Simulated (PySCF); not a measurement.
# CH3NSn: NMR shieldings, spin-spin couplings, relativistic core levels, part 2 of 2

PySCF 2.14.0. Atoms count from 0. The steps go on from the part before.

### Step 6. NMR shieldings: PBE0/pcJ-1 Sn:dyall-v2z, spin-free

The job: settings as JSON, then the geometry in Å.

```
{"job": {"kind": "hnmr", "xc": "PBE0", "basis": {"default": "pcJ-1", "Sn": "dyall-v2z"}, "rel": "sf"}, "charge": 0, "multiplicity": 1}
N      2.615262     0.169167     0.077988
C      1.458190     0.093478     0.040185
Sn    -0.659036    -0.048422    -0.029455
H     -1.004704    -1.484416    -0.876276
H     -1.200116     1.342338    -0.848407
H     -1.180344    -0.102821     1.590172
```

With the program's defaults for keys left out, this is: PBE0/pcJ-1 Sn:dyall-v2z GIAO NMR shielding, spin-free X2C, Gaussian nuclei, gas phase.

Output:

```text
spin-free SCF
coarse grid: 25744 points
cycle   1  E = -6270.7673688138  dE = -1.446e-01  |g| = 3.689e-01  |ddm| = 2.287e+00
cycle   2  E = -6270.6755198977  dE =  9.185e-02  |g| = 7.290e-01  |ddm| = 7.216e-01
cycle   3  E = -6270.7938857690  dE = -1.184e-01  |g| = 1.019e-01  |ddm| = 4.657e-01
cycle   4  E = -6270.7957536556  dE = -1.868e-03  |g| = 5.137e-02  |ddm| = 9.881e-02
cycle   5  E = -6270.7962129234  dE = -4.593e-04  |g| = 6.978e-03  |ddm| = 3.328e-02
cycle   6  E = -6270.7962208033  dE = -7.880e-06  |g| = 1.045e-03  |ddm| = 5.098e-03
final grid: 52360 points
cycle   7  E = -6270.7968819480  dE = -2.439e-06  |g| = 3.425e-03  |ddm| = 1.799e-03
cycle   8  E = -6270.7968794935  dE =  2.455e-06  |g| = 3.837e-03  |ddm| = 2.913e-03
cycle   9  E = -6270.7968813820  dE = -1.888e-06  |g| = 2.285e-03  |ddm| = 3.067e-03
cycle  10  E = -6270.7968824750  dE = -1.093e-06  |g| = 4.047e-04  |ddm| = 1.212e-03
cycle  11  E = -6270.7968824882  dE = -1.327e-08  |g| = 1.397e-05  |ddm| = 1.787e-04
cycle  12  E = -6270.7968824883  dE = -4.911e-11  |g| = 2.080e-06  |ddm| = 1.400e-05
converged SCF energy = -6270.7968824883
check of the scalar solution
cycle   1  E = -6270.7968824883  dE = -6.271e+03  |FDS-SDF| = 2.080e-06
cycle   2  E = -6270.7968824883  dE =  2.001e-11  |FDS-SDF| = 3.183e-06
converged, E = -6270.7968824883

Field gradients (au) and densities at the nuclei (bohr^-3)
atom        Vxx        Vyy        Vzz        centre      nuclear mean
  0 N      0.5351     0.5354    -1.0705        205.448        205.443
  1 C      0.1910     0.1910    -0.3820        126.287        126.285
  2 Sn    -1.2142    -1.2188     2.4330     188373.754     183293.622
  3 H     -0.0560    -0.0578     0.1138          0.389          0.389
  4 H     -0.0561    -0.0579     0.1140          0.389          0.389
  5 H     -0.0561    -0.0579     0.1139          0.389          0.389
without picture change
  2 Sn                           2.6647                    399753.551

Core orbital energies (eV)
atom   shell        mean    spread
  2 Sn 1s       -29056.854   0.000
  2 Sn 2s        -4410.941   0.000
  2 Sn 3s         -862.267   0.000
  2 Sn 4s         -141.540   0.000
  2 Sn 5s          -16.150   0.000
  2 Sn 2p        -3960.484   0.016
  2 Sn 3p         -713.793   0.053
  2 Sn 4p          -96.033   0.096
  2 Sn 3d         -484.229   0.052
  2 Sn 4d          -29.572   0.206

Shielding tensors (ppm)
atom      isotropic    diamagn.    paramagn.     s11        s22        s33       span
  0 N      -115.73      339.27     -455.00    -331.19    -331.15     315.15     646.34
  1 C        62.63      258.52     -195.90     -51.86     -51.85     291.59     343.45
  2 Sn     3045.91     5135.26    -2089.35    3042.41    3046.98    3048.35       5.95
  3 H        26.50       26.74       -0.24      18.29      19.62      41.58      23.29
  4 H        26.50       26.74       -0.25      18.29      19.61      41.59      23.29
  5 H        26.50       26.75       -0.25      18.29      19.62      41.59      23.29
```

It took 20 s on 1 thread of Arm Neoverse V1, shared host; peak memory 0.93 GiB.

### Step 7. NMR shieldings: PBE0/pcJ-1 Sn:dyall-v2z, non-relativistic

The job: settings as JSON, then the geometry in Å.

```
{"job": {"kind": "hnmr", "xc": "PBE0", "basis": {"default": "pcJ-1", "Sn": "dyall-v2z"}, "rel": "nr"}, "charge": 0, "multiplicity": 1}
N      2.615262     0.169167     0.077988
C      1.458190     0.093478     0.040185
Sn    -0.659036    -0.048422    -0.029455
H     -1.004704    -1.484416    -0.876276
H     -1.200116     1.342338    -0.848407
H     -1.180344    -0.102821     1.590172
```

With the program's defaults for keys left out, this is: PBE0/pcJ-1 Sn:dyall-v2z GIAO NMR shielding, non-relativistic, Gaussian nuclei, gas phase.

Output:

```text
non-relativistic SCF
coarse grid: 25744 points
cycle   1  E = -6119.3111061380  dE = -1.723e+02  |g| = 7.056e+00  |ddm| = 2.821e+00
cycle   2  E = -6119.2574000860  dE =  5.371e-02  |g| = 2.355e+00  |ddm| = 1.170e+00
cycle   3  E = -6119.1181414407  dE =  1.393e-01  |g| = 1.655e+00  |ddm| = 1.461e+00
cycle   4  E = -6119.4017681337  dE = -2.836e-01  |g| = 7.686e-01  |ddm| = 1.097e+00
cycle   5  E = -6119.5247315454  dE = -1.230e-01  |g| = 1.152e-01  |ddm| = 4.376e-01
cycle   6  E = -6119.5268501664  dE = -2.119e-03  |g| = 1.647e-02  |ddm| = 7.016e-02
cycle   7  E = -6119.5268817514  dE = -3.158e-05  |g| = 2.630e-03  |ddm| = 1.183e-02
cycle   8  E = -6119.5268834376  dE = -1.686e-06  |g| = 5.721e-04  |ddm| = 2.563e-03
final grid: 52360 points
cycle   9  E = -6119.5270676841  dE =  9.080e-08  |g| = 9.625e-04  |ddm| = 9.758e-04
cycle  10  E = -6119.5270669608  dE =  7.233e-07  |g| = 2.056e-03  |ddm| = 1.557e-03
cycle  11  E = -6119.5270678557  dE = -8.950e-07  |g| = 2.433e-04  |ddm| = 1.109e-03
cycle  12  E = -6119.5270678681  dE = -1.237e-08  |g| = 3.980e-05  |ddm| = 1.983e-04
cycle  13  E = -6119.5270678685  dE = -3.747e-10  |g| = 5.116e-06  |ddm| = 3.628e-05
converged SCF energy = -6119.5270678685
check of the scalar solution
cycle   1  E = -6119.5270678685  dE = -6.120e+03  |FDS-SDF| = 5.116e-06
cycle   2  E = -6119.5270678685  dE = -1.000e-11  |FDS-SDF| = 5.315e-06
converged, E = -6119.5270678685

Field gradients (au) and densities at the nuclei (bohr^-3)
atom        Vxx        Vyy        Vzz        centre      nuclear mean
  0 N      0.5433     0.5436    -1.0870        204.157        204.151
  1 C      0.1967     0.1967    -0.3934        125.714        125.712
  2 Sn    -1.0896    -1.0943     2.1839      87230.878      86940.894
  3 H     -0.0595    -0.0612     0.1207          0.396          0.396
  4 H     -0.0595    -0.0613     0.1208          0.396          0.396
  5 H     -0.0595    -0.0613     0.1208          0.396          0.396

Core orbital energies (eV)
atom   shell        mean    spread
  2 Sn 1s       -28061.261   0.000
  2 Sn 2s        -4163.746   0.000
  2 Sn 3s         -811.185   0.000
  2 Sn 4s         -131.636   0.000
  2 Sn 5s          -15.654   0.000
  2 Sn 2p        -3892.684   0.016
  2 Sn 3p         -698.983   0.055
  2 Sn 4p          -93.781   0.104
  2 Sn 3d         -491.522   0.052
  2 Sn 4d          -30.963   0.198

Shielding tensors (ppm)
atom      isotropic    diamagn.    paramagn.     s11        s22        s33       span
  0 N      -120.97      339.19     -460.16    -338.61    -338.57     314.26     652.86
  1 C        62.91      258.82     -195.91     -51.47     -51.46     291.65     343.12
  2 Sn     3044.57     5089.87    -2045.30    3035.19    3048.59    3049.94      14.75
  3 H        26.98       27.27       -0.28      18.84      20.15      41.96      23.12
  4 H        26.99       27.27       -0.28      18.84      20.15      41.97      23.13
  5 H        26.99       27.27       -0.29      18.84      20.15      41.97      23.13
```

Run time: 18 s. Hardware: 1 thread of Arm Neoverse V1, shared host; peak memory 0.93 GiB.

### Step 8. Spin-spin couplings: PBE0/pcJ-1 Sn:dyall-v2z, non-relativistic

The job: settings as JSON, then the geometry in Å.

```
{"job": {"kind": "hj", "xc": "PBE0", "basis": {"default": "pcJ-1", "Sn": "dyall-v2z"}, "rel": "nr", "atoms": [2]}, "charge": 0, "multiplicity": 1}
N      2.615262     0.169167     0.077988
C      1.458190     0.093478     0.040185
Sn    -0.659036    -0.048422    -0.029455
H     -1.004704    -1.484416    -0.876276
H     -1.200116     1.342338    -0.848407
H     -1.180344    -0.102821     1.590172
```

With the program's defaults for keys left out, this is: PBE0/pcJ-1 Sn:dyall-v2z indirect spin-spin coupling, non-relativistic, Gaussian nuclei, gas phase.

Output:

```text
non-relativistic SCF
coarse grid: 25744 points
cycle   1  E = -6119.3111061380  dE = -1.723e+02  |g| = 7.056e+00  |ddm| = 2.821e+00
cycle   2  E = -6119.2574000860  dE =  5.371e-02  |g| = 2.355e+00  |ddm| = 1.170e+00
cycle   3  E = -6119.1181414407  dE =  1.393e-01  |g| = 1.655e+00  |ddm| = 1.461e+00
cycle   4  E = -6119.4017681337  dE = -2.836e-01  |g| = 7.686e-01  |ddm| = 1.097e+00
cycle   5  E = -6119.5247315454  dE = -1.230e-01  |g| = 1.152e-01  |ddm| = 4.376e-01
cycle   6  E = -6119.5268501664  dE = -2.119e-03  |g| = 1.647e-02  |ddm| = 7.016e-02
cycle   7  E = -6119.5268817514  dE = -3.158e-05  |g| = 2.630e-03  |ddm| = 1.183e-02
cycle   8  E = -6119.5268834376  dE = -1.686e-06  |g| = 5.721e-04  |ddm| = 2.563e-03
final grid: 52360 points
cycle   9  E = -6119.5270676841  dE =  9.080e-08  |g| = 9.625e-04  |ddm| = 9.758e-04
cycle  10  E = -6119.5270669608  dE =  7.233e-07  |g| = 2.056e-03  |ddm| = 1.557e-03
cycle  11  E = -6119.5270678557  dE = -8.950e-07  |g| = 2.433e-04  |ddm| = 1.109e-03
cycle  12  E = -6119.5270678681  dE = -1.237e-08  |g| = 3.980e-05  |ddm| = 1.983e-04
cycle  13  E = -6119.5270678685  dE = -3.747e-10  |g| = 5.116e-06  |ddm| = 3.628e-05
converged SCF energy = -6119.5270678685
two-component SCF
cycle   1  E = -6119.5270678684  dE = -6.120e+03  |FDS-SDF| = 5.116e-06
cycle   2  E = -6119.5270678684  dE = -2.728e-12  |FDS-SDF| = 5.317e-06
converged, E = -6119.5270678684

Indirect spin-spin couplings
  i        j     bonds      J/Hz   K/1e19 T2/J   anisotropy/Hz
  2 119Sn   0  15N    2      -17.66      -38.67        45.1
  2 119Sn   1  13C    1     -339.98      300.11      -424.1
  2 119Sn   3   1H    1    -1689.12      375.00      -316.1
  2 119Sn   4   1H    1    -1693.56      375.98      -315.5
  2 119Sn   5   1H    1    -1691.05      375.43      -315.8
```

Run time: 39 s. Hardware: 1 thread of Arm Neoverse V1, shared host; peak memory 0.8 GiB.

### Step 9. Shieldings side by side

```tsv
run	Sn2	N0	C1	H4	H5	H3	time
step 3, PBE0/pcJ-1 Sn:dyall-v2z, spin–orbit	3880.0	-114.2	66.5	26.0	26.0	26.0	70 s
step 6, PBE0/pcJ-1 Sn:dyall-v2z, spin-free	3045.9	-115.7	62.6	26.5	26.5	26.5	20 s
step 7, PBE0/pcJ-1 Sn:dyall-v2z, non-relativistic	3044.6	-121.0	62.9	27.0	27.0	27.0	18 s
```

### Step 10. What came out

What follows sums up all 2 parts.

| quantity | value |
| --- | --- |
| point group | C3v |
| rotational constants (main isotopes) | 62.45, 2.86, 2.86 GHz |
| energy from spin-orbit coupling (step 3, PBE0/pcJ-1 Sn:dyall-v2z, spin–orbit) | -0.8362 Eh |
| shieldings (step 3, PBE0/pcJ-1 Sn:dyall-v2z, spin–orbit) | N0 -114.2, C1 66.5, Sn2 3880.0, H3 26.0, H4 26.0, H5 26.0 ppm |
| energy from spin-orbit coupling (step 4, PBE0/pcJ-1 Sn:dyall-v2z, spin–orbit) | -0.8362 Eh |
| largest reduced coupling (step 4, PBE0/pcJ-1 Sn:dyall-v2z, spin–orbit) | Sn2–H4: J = -2250.8 Hz, K = 500·10¹⁹ T²/J |
| Sn2 3d5/2 binding energy (step 5, PBE0/pcJ-1 Sn:dyall-v2z, spin–orbit) | 491.6 eV, 3d3/2 500.2 eV |
| energy from spin-orbit coupling (step 5, PBE0/pcJ-1 Sn:dyall-v2z, spin–orbit) | -0.8362 Eh |
| shieldings (step 6, PBE0/pcJ-1 Sn:dyall-v2z, spin-free) | N0 -115.7, C1 62.6, Sn2 3045.9, H3 26.5, H4 26.5, H5 26.5 ppm |
| shieldings (step 7, PBE0/pcJ-1 Sn:dyall-v2z, non-relativistic) | N0 -121.0, C1 62.9, Sn2 3044.6, H3 27.0, H4 27.0, H5 27.0 ppm |
| largest reduced coupling (step 8, PBE0/pcJ-1 Sn:dyall-v2z, non-relativistic) | Sn2–H4: J = -1693.6 Hz, K = 376·10¹⁹ T²/J |

What this shows: Over 6 steps the energy fell by 0.091 eV; of the close pairs, Sn2–H3 changed most, 1.633 to 1.703 Å. No frequency check was run at this level, so the end point may be a saddle. In step 3, N0 has the widest tensor, 645 ppm. Couplings to heavy atoms from non-relativistic runs lack large relativistic terms. Sn2 moves most between the runs, by 835 ppm; the labels say what changes from run to run.
